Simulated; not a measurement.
**In4SbAs3: the cell at several levels of theory**

How does the equilibrium cell of an ordered 8-atom cell of In4SbAs3 on the zincblende lattice (Pmm2) depend on the functional? It is relaxed with PBE and r2SCAN. This is a trial cell built on a prototype, not taken from a measured structure, and it needn't be the compound's ground state.

Code: an electronic-structure code. PAW datasets, plane waves, zero pressure. The calculation is spin-unpolarised, and the structure need not be a phase that has been made.

## Step 1: The structure to begin with

It is orthorhombic, Pmm2 (No. 25); conventional cell a = 4.290 Å, b = 8.580 Å, c = 6.067 Å, 27.91 Å³ an atom. 

The structure in full:

```
CELL_PARAMETERS angstrom
4.28975 0.00000 0.00000
0.00000 8.57950 0.00000
0.00000 0.00000 6.06662
ATOMIC_POSITIONS crystal
As 0.00000 0.25000 0.00000
In 0.50000 0.25000 0.75000
As 0.50000 0.00000 0.50000
In 0.00000 0.00000 0.25000
As 0.00000 0.75000 0.00000
In 0.50000 0.75000 0.75000
Sb 0.50000 0.50000 0.50000
In 0.00000 0.50000 0.25000
```

## Step 2: PBE: cell and atoms

input.yaml reads:

```yaml
crystal:
  lattice:
    - [4.2897505617, 0.0, 0.0]
    - [0.0, 8.5795011234, 0.0]
    - [0.0, 0.0, 6.0666234236]
  atoms:
    - { symbol: As, position: [0.0, 0.25, 0.0] }
    - { symbol: In, position: [0.5, 0.25, 0.75] }
    - { symbol: As, position: [0.5, 0.0, 0.5] }
    - { symbol: In, position: [0.0, 0.0, 0.25] }
    - { symbol: As, position: [0.0, 0.75, 0.0] }
    - { symbol: In, position: [0.5, 0.75, 0.75] }
    - { symbol: Sb, position: [0.5, 0.5, 0.5] }
    - { symbol: In, position: [0.0, 0.5, 0.25] }
kpoints:
  mp_grid: { grid: [6, 4, 4] }
hamiltonian:
  xc: pbe
scf:
  occupations: { method: fermi_dirac, width: 0.02 }
relax:
  f_tol: 0.005
  cell: {}
```

On the command line:

```sh
$ dft run input.yaml --threads 4 --pin off --max-ram 6451MiB --backend cpu --events-out ev --progress --plain --runs-dir out
```

The program printed:

```text
Warning: RAYON_NUM_THREADS=4 ignored (pool sized by the plan → 4); use --threads N
Engine: dft, aarch64-unknown-linux-gnu
Pseudopotentials: kind: paw
Pseudopotential: As, paw, valence charge 15, recommended cutoff 420 eV (normal), As.paw
Pseudopotential: In, paw, valence charge 13, recommended cutoff 420 eV (normal), In.paw
Pseudopotential: Sb, paw, valence charge 15, recommended cutoff 420 eV (normal), Sb.paw
Functional definition: PBE
  parameter kappa = 0.804
  parameter beta = 0.06672455060314922
  exchange = pbe_x(kappa = kappa, mu = beta*pi^2/3)
  correlation = pbe_c(beta = beta)
Crystal: 8 atoms, lattice volume = 223.276 Å³
Basis set: ecut = 420 eV, 4367 PW (Γ), exchange–correlation on 60×120×90 points (8 copies of the dense FFT grid, shifted against one another)
Bands: 68, of which v1, the nominal top of the filled ones, is band 56 counted from 1 (55 counted from 0)
Symmetry: 4 space group operations
Space group: Pmm2 (ITA 25), of the structure as read, at distance tolerance 6.1e-5 Å
k-points: 36 of 96 (time reversal used)
Non-local potential: As, projectors of the file, l = 0: 2, l = 1: 2, l = 2: 3, l = 3: 1
Non-local potential: In, projectors of the file, l = 0: 2, l = 1: 2, l = 2: 2, l = 3: 2
Non-local potential: Sb, projectors of the file, l = 0: 2, l = 1: 2, l = 2: 2, l = 3: 2
PAW form: soft (Blöchl's): semilocal exchange-correlation on the pseudo side does not see the compensation charge
PAW one-centre angular grid: As, 590 points (default); XC on 64 Gauss nodes
PAW one-centre angular grid: In, 590 points (default); XC on 64 Gauss nodes
PAW one-centre angular grid: Sb, 590 points (default); XC on 64 Gauss nodes
Initial density: superposition of atomic densities (neutral atoms: chi_scale 0, normalization atom), corrected by the library's trained network
Initial wavefunctions: pseudopotential atomic-orbital guess
Functional: x = pbe(κ = 0.804, μ = 0.2195149727645171), c = pbe(β = 0.06672455060314922)
SCF iter   1: F=—  HF=-43445.114864 eV  |F-HF|=—  |Δ(HF+E_count)|=         —  Δρ=2.17e-3  dr2=2.33e-2  ethr=1.77e-3  ⟨swp⟩=6.6  Hψ=10111  notcnv=0  defer=7
preconditioner: auto → LDOS  [insulator: Δε(μ)=0.677 eV  Ē_g=14.008 eV  σ=0.020 eV  W_gap=0.65  n_scr=56 (ndim 8)  ℏωp=21.1 eV  f_vac=0.093  D(μ)=0.79/eV (n_scr^D=2)  ε∞_Penn≈3.3  β→1.0]
SCF iter   2: F=—  HF=-43445.112105 eV  |F-HF|=—  |Δ(HF+E_count)|=   2.76e-3  Δρ=1.71e-3  dr2=1.46e-2  ethr=2.08e-5  ⟨swp⟩=3.0  Hψ=4576  notcnv=0  defer=212
SCF iter   3: F=—  HF=-43445.107177 eV  |F-HF|=—  |Δ(HF+E_count)|=   4.93e-3  Δρ=2.93e-4  dr2=4.34e-4  ethr=1.30e-5  ⟨swp⟩=2.2  Hψ=3766  notcnv=0  defer=212
SCF iter   4: F=—  HF=-43445.107042 eV  |F-HF|=—  |Δ(HF+E_count)|=   1.35e-4  Δρ=8.62e-5  dr2=4.44e-5  ethr=3.87e-7  ⟨swp⟩=2.0  Hψ=4253  notcnv=0  defer=212
SCF iter   5: F=—  HF=-43445.107028 eV  |F-HF|=—  |Δ(HF+E_count)|=   1.40e-5  Δρ=3.28e-5  dr2=5.12e-6  ethr=3.97e-8  ⟨swp⟩=2.0  Hψ=3460  notcnv=0  defer=212
SCF iter   6: F=—  HF=-43445.107028 eV  |F-HF|=—  |Δ(HF+E_count)|=   1.25e-8  Δρ=9.70e-6  dr2=1.97e-7  ethr=4.57e-9  ⟨swp⟩=2.0  Hψ=4260  notcnv=0  defer=212
SCF iter   7: F=-43445.107029 eV  HF=-43445.107029 eV  |F-HF|=1.59e-8  |Δ(HF+E_count)|=   2.53e-7  Δρ=2.40e-6  dr2=1.69e-8  ethr=8.93e-11  ⟨swp⟩=4.8  Hψ=7992  notcnv=0
SCF 1 converged in 7 iterations: F = -43445.107029 eV  dr2 = 1.69e-8
relax step   1: F+E_penalty+E_count = -43445.10702864 eV  Δ(F+E_penalty+E_count) = +0.000e0 eV  max|allowed force component| = 1.508e0 eV/Å  Δτ_max = 0.0000 Å  P = +7.141 GPa  Ω = 223.276 Å³  (7 SCF iters, dr2 threshold 1.00e-7 eV, accepted)
Crystal: 8 atoms, lattice volume = 248.667 Å³
Basis set: ecut = 420 eV, 4887 PW (Γ), exchange–correlation on 60×120×90 points (8 copies of the dense FFT grid, shifted against one another)
Initial density: handed on by an earlier stage of this run
Initial wavefunctions: those handed on with the density
iter 1 solved again at ethr=1.27e-4 eV; its pass at ethr=3.10e-3 eV (dr2=1.43e-1 eV) is discarded
SCF iter   1: F=—  HF=-43445.861007 eV  |F-HF|=—  |Δ(HF+E_count)|=         —  Δρ=9.69e-3  dr2=1.42e-1  ethr=1.27e-4  ⟨swp⟩=2.4  Hψ=12976  notcnv=0
preconditioner: auto → LDOS  [insulator: Δε(μ)=0.345 eV  Ē_g=13.598 eV  σ=0.020 eV  W_gap=0.56  n_scr=56 (ndim 8)  ℏωp=20.0 eV  f_vac=0.131  D(μ)=0.72/eV (n_scr^D=2)  ε∞_Penn≈3.2  β→1.0]
SCF iter   2: F=—  HF=-43445.873775 eV  |F-HF|=—  |Δ(HF+E_count)|=   1.28e-2  Δρ=5.34e-3  dr2=1.02e-1  ethr=1.27e-4  ⟨swp⟩=3.4  Hψ=4602  notcnv=0
SCF iter   3: F=—  HF=-43445.838708 eV  |F-HF|=—  |Δ(HF+E_count)|=   3.51e-2  Δρ=1.42e-3  dr2=1.34e-2  ethr=9.14e-5  ⟨swp⟩=3.4  Hψ=4707  notcnv=0  defer=1
SCF iter   4: F=—  HF=-43445.835889 eV  |F-HF|=—  |Δ(HF+E_count)|=   2.82e-3  Δρ=5.13e-4  dr2=2.03e-3  ethr=1.20e-5  ⟨swp⟩=3.0  Hψ=4579  notcnv=0  defer=3
SCF iter   5: F=—  HF=-43445.835409 eV  |F-HF|=—  |Δ(HF+E_count)|=   4.80e-4  Δρ=1.33e-4  dr2=7.66e-5  ethr=1.81e-6  ⟨swp⟩=2.0  Hψ=4319  notcnv=0  defer=5
SCF iter   6: F=—  HF=-43445.835368 eV  |F-HF|=—  |Δ(HF+E_count)|=   4.04e-5  Δρ=6.39e-5  dr2=1.98e-5  ethr=6.84e-8  ⟨swp⟩=2.0  Hψ=4111  notcnv=0  defer=5
SCF iter   7: F=—  HF=-43445.835368 eV  |F-HF|=—  |Δ(HF+E_count)|=   1.43e-7  Δρ=2.53e-5  dr2=1.82e-6  ethr=1.77e-8  ⟨swp⟩=2.0  Hψ=4452  notcnv=0  defer=5
SCF iter   8: F=-43445.835369 eV  HF=-43445.835369 eV  |F-HF|=6.23e-8  |Δ(HF+E_count)|=   7.02e-7  Δρ=7.50e-6  dr2=1.25e-7  ethr=7.14e-10  ⟨swp⟩=4.8  Hψ=8556  notcnv=0
SCF 2 converged in 8 iterations: F = -43445.835369 eV  dr2 = 1.25e-7
relax step   2: F+E_penalty+E_count = -43445.83536901 eV  Δ(F+E_penalty+E_count) = -7.283e-1 eV  max|allowed force component| = 4.750e-1 eV/Å  Δτ_max = 0.1949 Å  P = +0.250 GPa  Ω = 248.667 Å³  energy of the carried Pulay correction = -5.596e-3 eV  (8 SCF iters, dr2 threshold 8.00e-7 eV, accepted)
Crystal: 8 atoms, lattice volume = 251.681 Å³
Basis set: ecut = 420 eV, 4907 PW (Γ), exchange–correlation on 60×120×90 points (8 copies of the dense FFT grid, shifted against one another)
iter 1 solved again at ethr=1.17e-5 eV; its pass at ethr=3.10e-3 eV (dr2=1.31e-2 eV) is discarded
SCF iter   1: F=—  HF=-43445.875163 eV  |F-HF|=—  |Δ(HF+E_count)|=         —  Δρ=3.06e-3  dr2=1.30e-2  ethr=1.17e-5  ⟨swp⟩=2.6  Hψ=13264  notcnv=0
preconditioner: auto → LDOS  [insulator: Δε(μ)=0.371 eV  Ē_g=13.521 eV  σ=0.020 eV  W_gap=0.55  n_scr=56 (ndim 8)  ℏωp=19.9 eV  f_vac=0.118  D(μ)=0.71/eV (n_scr^D=2)  ε∞_Penn≈3.2  β→1.0]
SCF iter   2: F=—  HF=-43445.873472 eV  |F-HF|=—  |Δ(HF+E_count)|=   1.69e-3  Δρ=1.38e-3  dr2=9.05e-3  ethr=1.16e-5  ⟨swp⟩=3.1  Hψ=4586  notcnv=0
SCF iter   3: F=—  HF=-43445.871489 eV  |F-HF|=—  |Δ(HF+E_count)|=   1.98e-3  Δρ=5.21e-4  dr2=3.97e-3  ethr=8.08e-6  ⟨swp⟩=3.1  Hψ=4549  notcnv=0
SCF iter   4: F=—  HF=-43445.870667 eV  |F-HF|=—  |Δ(HF+E_count)|=   8.21e-4  Δρ=1.62e-4  dr2=1.17e-4  ethr=3.54e-6  ⟨swp⟩=2.1  Hψ=3139  notcnv=0
SCF iter   5: F=—  HF=-43445.870591 eV  |F-HF|=—  |Δ(HF+E_count)|=   7.61e-5  Δρ=3.26e-5  dr2=5.59e-6  ethr=1.04e-7  ⟨swp⟩=2.0  Hψ=4460  notcnv=0
SCF iter   6: F=-43445.870590 eV  HF=-43445.870590 eV  |F-HF|=1.08e-7  |Δ(HF+E_count)|=   1.32e-6  Δρ=1.33e-5  dr2=5.19e-7  ethr=7.14e-10  ⟨swp⟩=3.0  Hψ=10911  notcnv=0
SCF 3 converged in 6 iterations: F = -43445.870590 eV  dr2 = 5.19e-7
relax step   3: F+E_penalty+E_count = -43445.87058970 eV  Δ(F+E_penalty+E_count) = -3.522e-2 eV  max|allowed force component| = 1.504e-1 eV/Å  Δτ_max = 0.0584 Å  P = -0.293 GPa  Ω = 251.681 Å³  energy of the carried Pulay correction = -6.221e-3 eV  (6 SCF iters, dr2 threshold 8.00e-7 eV, accepted)
Crystal: 8 atoms, lattice volume = 250.318 Å³
Basis set: ecut = 420 eV, 4899 PW (Γ), exchange–correlation on 60×120×90 points (8 copies of the dense FFT grid, shifted against one another)
iter 1 solved again at ethr=1.14e-6 eV; its pass at ethr=3.10e-3 eV (dr2=1.28e-3 eV) is discarded
SCF iter   1: F=—  HF=-43445.876817 eV  |F-HF|=—  |Δ(HF+E_count)|=         —  Δρ=8.64e-4  dr2=1.18e-3  ethr=1.14e-6  ⟨swp⟩=3.1  Hψ=11098  notcnv=0
preconditioner: auto → LDOS  [insulator: Δε(μ)=0.378 eV  Ē_g=13.538 eV  σ=0.020 eV  W_gap=0.53  n_scr=56 (ndim 8)  ℏωp=19.9 eV  f_vac=0.112  D(μ)=0.70/eV (n_scr^D=2)  ε∞_Penn≈3.2  β→1.0]
SCF iter   2: F=—  HF=-43445.876804 eV  |F-HF|=—  |Δ(HF+E_count)|=   1.39e-5  Δρ=4.11e-4  dr2=1.19e-3  ethr=1.05e-6  ⟨swp⟩=2.2  Hψ=4891  notcnv=0
SCF iter   3: F=—  HF=-43445.876551 eV  |F-HF|=—  |Δ(HF+E_count)|=   2.53e-4  Δρ=1.49e-4  dr2=3.59e-4  ethr=1.05e-6  ⟨swp⟩=2.1  Hψ=4091  notcnv=0
SCF iter   4: F=—  HF=-43445.876427 eV  |F-HF|=—  |Δ(HF+E_count)|=   1.24e-4  Δρ=5.00e-5  dr2=1.20e-5  ethr=3.21e-7  ⟨swp⟩=2.0  Hψ=2763  notcnv=0
SCF iter   5: F=-43445.876424 eV  HF=-43445.876424 eV  |F-HF|=1.54e-7  |Δ(HF+E_count)|=   3.24e-6  Δρ=1.02e-5  dr2=3.68e-7  ethr=7.14e-10  ⟨swp⟩=3.2  Hψ=10382  notcnv=0
SCF 4 converged in 5 iterations: F = -43445.876424 eV  dr2 = 3.68e-7
relax step   4: F+E_penalty+E_count = -43445.87642351 eV  Δ(F+E_penalty+E_count) = -5.834e-3 eV  max|allowed force component| = 2.657e-2 eV/Å  Δτ_max = 0.0236 Å  P = -0.059 GPa  Ω = 250.318 Å³  energy of the carried Pulay correction = -5.939e-3 eV  (5 SCF iters, dr2 threshold 8.00e-7 eV, accepted)
Crystal: 8 atoms, lattice volume = 249.961 Å³
iter 1 solved again at ethr=4.98e-8 eV; its pass at ethr=3.10e-3 eV (dr2=5.57e-5 eV) is discarded
SCF iter   1: F=—  HF=-43445.876729 eV  |F-HF|=—  |Δ(HF+E_count)|=         —  Δρ=1.82e-4  dr2=4.99e-5  ethr=4.98e-8  ⟨swp⟩=3.1  Hψ=10526  notcnv=0
preconditioner: auto → LDOS  [insulator: Δε(μ)=0.382 eV  Ē_g=13.543 eV  σ=0.020 eV  W_gap=0.53  n_scr=56 (ndim 8)  ℏωp=19.9 eV  f_vac=0.113  D(μ)=0.70/eV (n_scr^D=2)  ε∞_Penn≈3.2  β→1.0]
SCF iter   2: F=—  HF=-43445.876733 eV  |F-HF|=—  |Δ(HF+E_count)|=   3.50e-6  Δρ=1.07e-4  dr2=4.98e-5  ethr=4.46e-8  ⟨swp⟩=2.0  Hψ=3925  notcnv=0
SCF iter   3: F=—  HF=-43445.876719 eV  |F-HF|=—  |Δ(HF+E_count)|=   1.40e-5  Δρ=3.45e-5  dr2=1.49e-5  ethr=4.45e-8  ⟨swp⟩=2.0  Hψ=3925  notcnv=0
SCF iter   4: F=—  HF=-43445.876677 eV  |F-HF|=—  |Δ(HF+E_count)|=   4.18e-5  Δρ=1.26e-5  dr2=1.12e-6  ethr=1.33e-8  ⟨swp⟩=2.4  Hψ=3870  notcnv=0
SCF iter   5: F=-43445.876677 eV  HF=-43445.876677 eV  |F-HF|=1.48e-8  |Δ(HF+E_count)|=   3.45e-7  Δρ=2.61e-6  dr2=2.18e-8  ethr=3.94e-11  ⟨swp⟩=3.5  Hψ=11026  notcnv=0
SCF 5 converged in 5 iterations: F = -43445.876677 eV  dr2 = 2.18e-8
relax step   5: F+E_penalty+E_count = -43445.87667663 eV  Δ(F+E_penalty+E_count) = -2.531e-4 eV  max|allowed force component| = 8.443e-3 eV/Å  Δτ_max = 0.0040 Å  P = +0.005 GPa  Ω = 249.961 Å³  energy of the carried Pulay correction = -5.865e-3 eV  (5 SCF iters, dr2 threshold 4.41e-8 eV, accepted)
Crystal: 8 atoms, lattice volume = 249.972 Å³
iter 1 solved again at ethr=3.75e-9 eV; its pass at ethr=3.10e-3 eV (dr2=4.20e-6 eV) is discarded
SCF iter   1: F=—  HF=-43445.876688 eV  |F-HF|=—  |Δ(HF+E_count)|=         —  Δρ=4.91e-5  dr2=4.15e-6  ethr=3.75e-9  ⟨swp⟩=3.0  Hψ=10459  notcnv=0
preconditioner: auto → LDOS  [insulator: Δε(μ)=0.377 eV  Ē_g=13.542 eV  σ=0.020 eV  W_gap=0.53  n_scr=56 (ndim 8)  ℏωp=19.9 eV  f_vac=0.113  D(μ)=0.70/eV (n_scr^D=2)  ε∞_Penn≈3.2  β→1.0]
SCF iter   2: F=—  HF=-43445.876682 eV  |F-HF|=—  |Δ(HF+E_count)|=   5.76e-6  Δρ=2.71e-5  dr2=6.28e-6  ethr=3.71e-9  ⟨swp⟩=2.1  Hψ=4468  notcnv=0
SCF iter   3: F=—  HF=-43445.876681 eV  |F-HF|=—  |Δ(HF+E_count)|=   1.08e-6  Δρ=1.18e-5  dr2=2.47e-6  ethr=3.71e-9  ⟨swp⟩=2.1  Hψ=3747  notcnv=0
SCF iter   4: F=—  HF=-43445.876680 eV  |F-HF|=—  |Δ(HF+E_count)|=   5.11e-7  Δρ=3.81e-6  dr2=1.33e-7  ethr=2.21e-9  ⟨swp⟩=2.0  Hψ=2738  notcnv=0
SCF iter   5: F=-43445.876680 eV  HF=-43445.876680 eV  |F-HF|=3.25e-9  |Δ(HF+E_count)|=   3.39e-8  Δρ=6.72e-7  dr2=3.74e-9  ethr=3.98e-12  ⟨swp⟩=3.9  Hψ=11405  notcnv=0
SCF 6 converged in 5 iterations: F = -43445.876680 eV  dr2 = 3.74e-9
relax step   6: F+E_penalty+E_count = -43445.87668032 eV  Δ(F+E_penalty+E_count) = -3.691e-6 eV  max|allowed force component| = 1.645e-3 eV/Å  Δτ_max = 0.0015 Å  P = +0.002 GPa  Ω = 249.972 Å³  energy of the carried Pulay correction = -5.867e-3 eV  (5 SCF iters, dr2 threshold 4.46e-9 eV, accepted)
Initial wavefunctions: pseudopotential atomic-orbital guess (no wavefunctions were taken with the density)
iter 1 solved again at ethr=3.46e-7 eV; its pass at ethr=3.10e-3 eV (dr2=3.88e-4 eV) is discarded
SCF iter   1: F=—  HF=-43445.881831 eV  |F-HF|=—  |Δ(HF+E_count)|=         —  Δρ=1.50e-4  dr2=1.02e-5  ethr=3.46e-7  ⟨swp⟩=3.1  Hψ=15954  notcnv=0
SCF iter   2: F=—  HF=-43445.881948 eV  |F-HF|=—  |Δ(HF+E_count)|=   1.17e-4  Δρ=6.18e-5  dr2=6.54e-6  ethr=9.12e-9  ⟨swp⟩=2.0  Hψ=4465  notcnv=0
SCF iter   3: F=—  HF=-43445.881905 eV  |F-HF|=—  |Δ(HF+E_count)|=   4.30e-5  Δρ=1.38e-5  dr2=4.30e-7  ethr=5.84e-9  ⟨swp⟩=2.0  Hψ=4465  notcnv=0
SCF iter   4: F=—  HF=-43445.881905 eV  |F-HF|=—  |Δ(HF+E_count)|=   1.34e-7  Δρ=2.62e-6  dr2=6.03e-8  ethr=3.84e-10  ⟨swp⟩=2.0  Hψ=4465  notcnv=0
SCF iter   5: F=—  HF=-43445.881905 eV  |F-HF|=—  |Δ(HF+E_count)|=  1.60e-10  Δρ=1.05e-6  dr2=8.71e-9  ethr=5.39e-11  ⟨swp⟩=2.0  Hψ=3667  notcnv=0
SCF iter   6: F=—  HF=-43445.881905 eV  |F-HF|=—  |Δ(HF+E_count)|=  3.06e-10  Δρ=3.46e-7  dr2=4.85e-10  ethr=7.78e-12  ⟨swp⟩=2.2  Hψ=3102  notcnv=0
SCF iter   7: F=-43445.881905 eV  HF=-43445.881905 eV  |F-HF|=0.00e0  |Δ(HF+E_count)|=  1.31e-10  Δρ=9.66e-8  dr2=1.81e-11  ethr=1.00e-12  ⟨swp⟩=5.0  Hψ=8176  notcnv=0
SCF 7 converged in 7 iterations: F = -43445.881905 eV  dr2 = 1.81e-11
relax step   7: F+E_penalty+E_count = -43445.88190489 eV  Δ(F+E_penalty+E_count) = -5.225e-3 eV  max|allowed force component| = 1.621e-3 eV/Å  Δτ_max = 0.0000 Å  P = -0.005 GPa  Ω = 249.972 Å³  stress off target by 9.69e-3 GPa  SCF on the basis re-selected at this cell (its energy is not comparable with the rows above)  (7 SCF iters)
basis re-selected at this cell: Δ(F+E_penalty+E_count) = -5.225e-3 eV, ΔP = -0.007 GPa vs the last step (what re-selecting the basis moved, of the pressure what is left beyond the Pulay correction that the steps carried, after the strain that the cell walked since its last selection, with what the two solves' SCF thresholds leave and, on support functions, any second-order correction that the steps lacked; it is no measure of the basis error at this ecutwfc). This SCF's stress stands 9.69e-3 GPa from its target on what of the cell is left free (relax.cell.stress_tol is 5.00e-2 GPa) and its largest allowed force component is 1.62e-3 eV/Å (relax.f_tol is 5.00e-3 eV/Å): within both
SCF converged after 7 iterations
Free energy (F): -43445.881905 eV
Harris-Foulkes:  -43445.881905 eV  (|F-HF|=0.00e0)
Internal energy: -43445.881056 eV  (E = F + TS)
E sigma→0 (E₀):  -43445.881480 eV
Entropy (-TS):   -0.000849 eV (-0.106 meV/atom)
Fermi energy:    6.979843 eV
--- Per-component energies (eV) ---
  E_band       = -1280.362865
  E_kinetic    = 1484.798289
  E_local      = -13438.853804  (includes V_loc(G=0)·N_el)
  E_nonlocal   = -180.349773
  E_hartree    = 6298.797764
  E_xc         = -1234.533922
  E_vxc        = -727.562572  (∫ρ·V_xc dr)
  E_paw        = -26702.945941  (= ΣΔE_a)
  E_vpaw       = -1015.990565  (= ΣTr[D̂ρ^β])
  E_aug_tail   = 0.000126  (compensation charges beyond the density's cutoff)
  E_ewald      = -9672.793794
  E_smearing   = -0.000849  (= −TS)
  E_closure    = -0.000000  (closes the sum)
  Σ components = -43445.881905   (vs F -43445.881905, Δ=0.00e0)
--- Forces (eV/Å), atoms counted from 1 ---
  atom   1  As     0.00000000     0.00029684    -0.00162084
  atom   2  In    -0.00000000     0.00083591     0.00086740
  atom   3  As     0.00000000     0.00000000    -0.00147018
  atom   4  In     0.00000000     0.00000000     0.00144397
  atom   5  As     0.00000000    -0.00029684    -0.00162084
  atom   6  In    -0.00000000    -0.00083591     0.00086740
  atom   7  Sb     0.00000000     0.00000000     0.00056295
  atom   8  In     0.00000000     0.00000000     0.00097038
  max |Σ_I F_I| component: 2.38e-7 eV/Å
--- Stress (GPa, compression-positive) ---
        0.001464       0.000000       0.000000
        0.000000      -0.009687       0.000000
        0.000000       0.000000      -0.007044
  P = ⅓ Tr σ = -0.0051 GPa (-0.051 kbar)
--- Relaxed structure (6 steps of the walk, 6 accepted, 1 SCFs on fresh bases) ---
  F+E_penalty+E_count = -43445.88190489 eV   max|allowed force component| = 1.621e-3 eV/Å   (the final SCF, on the basis selected at the relaxed cell)
  cell:  # Å, volume = 249.9718 Å³
    - [4.454448657499821, 0.0, 0.0]
    - [0.0, 8.919372692552036, 0.0]
    - [0.0, 0.0, 6.2916231577765265]
  atoms:
    - { symbol: As, position: [1.4030025731437884e-36, 0.24259067564408765, 0.00034163958330380264] }
    - { symbol: In, position: [0.5, 0.23791568178117103, 0.758114267455725] }
    - { symbol: As, position: [0.5, 6.91092704051117e-20, 0.5001143551011166] }
    - { symbol: In, position: [-1.4030025731437884e-36, 6.91092704051117e-20, 0.25783043997145566] }
    - { symbol: As, position: [1.4030025731437884e-36, 0.7574093243559124, 0.00034163958330380264] }
    - { symbol: In, position: [0.5, 0.7620843182188289, 0.758114267455725] }
    - { symbol: Sb, position: [0.5, 0.5, 0.5006046264672861] }
    - { symbol: In, position: [-1.4030025731437884e-36, 0.5, 0.22453876438208398] }
```

It took 78 s on 4 threads of Arm Neoverse V1, shared host; peak memory 0.92 GiB.

The steps:

```csv
step,energy change (meV/atom),largest force (eV/Å),pressure (GPa),volume (Å³/atom)
1,0.0,1.5080,7.14,27.909
2,-91.0,0.4750,0.25,31.083
3,-95.4,0.1504,-0.29,31.460
4,-96.2,0.0266,-0.06,31.290
5,-96.2,0.0084,0.01,31.245
6,-96.2,0.0016,0.00,31.246
7,-96.9,0.0016,-0.01,31.246
```

Step 7 solves the same cell on a plane-wave basis chosen anew, so the energy can jump there without a move.

The table lists every geometry solved, with passes on a fresh basis, whose energies don't compare exactly with the rows above.

|  | before | after | change |
| --- | --- | --- | --- |
| a (Å) | 4.290 | 4.454 | +3.84 % |
| b (Å) | 8.580 | 8.919 | +3.96 % |
| c (Å) | 6.067 | 6.292 | +3.71 % |
| volume (Å³/atom) | 27.909 | 31.246 | +11.96 % |
| shortest distance (Å) | 2.627 | 2.672 | +1.70 % |
| space group | Pmm2 | Pmm2 | same |

[end of part 1 of 2]
